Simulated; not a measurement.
# BBi: a single-point run

Wanted: a converged single-point run for BBi, and a check of what comes out. The structure is shown as the input types it. The cell is built on a prototype (zincblende) and needn't be the phase found in nature.

Method: density functional or hybrid calculation with the settings of its input, plane waves (as first typed).

## 1. The structure to begin with

The structure is cubic, space group F-43m (No. 216). The conventional cell has a = 5.490 Å, b = 5.490 Å, c = 5.490 Å, α = 90.00°, β = 90.00°, γ = 90.00°. B (site symmetry -43m) has 4 Bi at 2.38 Å as nearest neighbours. Bi (site symmetry -43m) is surrounded by 4 B at 2.38 Å.

Structure file:

```
CELL_PARAMETERS angstrom
0.00000 2.74487 2.74487
2.74487 0.00000 2.74487
2.74487 2.74487 0.00000
ATOMIC_POSITIONS crystal
B 0.00000 0.00000 0.00000
Bi 0.25000 0.25000 0.25000
```

## 2. Input and run

Input file input.yaml:

```yaml
crystal:
  lattice:
    - [0.0, 2.7448744688, 2.7448744688]
    - [2.7448744688, 0.0, 2.7448744688]
    - [2.7448744688, 2.7448744688, 0.0]
  atoms:
    - { symbol: B, position: [0.0, 0.0, 0.0] }
    - { symbol: Bi, position: [0.25, 0.25, 0.25] }
kpoints:
  mp_grid: { grid: [6, 6, 6] }
hamiltonian:
  xc: pbe
scf:
  occupations: { method: cold, width: 4 }
  n_extra_bands: 4
output:
  forces: true
  stress: true
  eigenvalues: true
```

Launch:

```bash
> dft run input.yaml --threads 4 --pin off --max-ram 3686MiB --backend cpu --events-out ev --progress --plain --runs-dir out
```

Q: Will this input give a usable result? If not, why, and what should change?

This run ends as converged. Convergence says nothing about whether the input makes sense.

The suspect setting: scf.occupations.method is cold; scf.occupations.width is 4. The width is far wider than usual, so occupations near the Fermi level are blurred and the entropy term grows.

The test: delete scf.occupations.width (the default then holds) and set scf.occupations.method to fixed.

Cost: the run behind this (2 atoms in its input) took 0.47 s of wall time on 4 threads (processor not recorded). The program was a development build.
